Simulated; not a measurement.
# LiPt: the cost of one run

Computed with an electronic-structure code (DFT PBE, scalar-relativistic, plane waves, PAW, unless a step names another level, unless a step's input says otherwise).

### Step 1. The structure to begin with

Symmetry: P-6m2, No. 187, hexagonal system. Conventional cell: a = 2.761 Å, b = 2.761 Å, c = 4.223 Å, α = 90.00°, β = 90.00°, γ = 120.00°. Li (site symmetry -6m2) is surrounded by 6 Pt at 2.65 Å and 6 Li at 2.76 Å. Pt (site symmetry -6m2) has 6 Li at 2.65 Å and 6 Pt at 2.76 Å as nearest neighbours.

As a file:

```
CELL_PARAMETERS angstrom
2.76096 0.00000 0.00000
-1.38048 2.39106 0.00000
0.00000 0.00000 4.22263
ATOMIC_POSITIONS crystal
Li 0.66667 0.33333 0.50000
Pt 0.33333 0.66667 0.00000
```

It is the end of an earlier relaxation with the same method, from a distorted copy of a database structure. At a tolerance of 0.05 Å it has space group P-6m2 (No. 187); it has 13.94 Å³/atom, an uncorrected energy of -0.61 eV/atom over the elements.

### Step 2. Electronic structure at the relaxed geometry

Contents of input.yaml:

```yaml
crystal:
  lattice:
    - [2.760961843, 0.0, 0.0]
    - [-1.3804809215, 2.3910630949, 0.0]
    - [0.0, 0.0, 4.222626864]
  atoms:
    - { symbol: Li, position: [0.6666666667, 0.3333333333, 0.5] }
    - { symbol: Pt, position: [0.3333333333, 0.6666666667, 0.0] }
basis:
  ecutwfc: 420
kpoints:
  mp_grid: { grid: [24, 24, 14] }
  band_path:
    path:
      - [[0.0, 0.0, 0.0], [0.5, 0.0, 0.0], [0.33333333, 0.33333333, 0.0], [0.0, 0.0, 0.0], [0.0, 0.0, 0.5], [0.5, 0.0, 0.5], [0.33333333, 0.33333333, 0.5], [0.0, 0.0, 0.5]]
      - [[0.5, 0.0, 0.5], [0.5, 0.0, 0.0]]
      - [[0.33333333, 0.33333333, 0.5], [0.33333333, 0.33333333, 0.0]]
    npoints: 14
hamiltonian:
  xc: pbe
scf:
  occupations: { method: gaussian, width: 0.1 }
  n_extra_bands: 6
output:
  forces: true
  stress: true
  eigenvalues: true
  populations: true
  dos: { projected: true, de: 0.02, nscf_kmesh: { grid: [29, 29, 17] } }
  bader: true
  write_density: true
  write_potential: true
  elf: true
  volumetric_format: npy
```

The run is started by

```
> dft run input.yaml --threads 1 --pin off --max-ram 2560MiB --backend cpu --events-out ev --progress --plain --runs-dir out
```

**Question.** How long does this run take on 1 thread of Arm Neoverse V2, shared host, and how much memory does it need?

About 47 s, with a peak of 0.5 GiB.
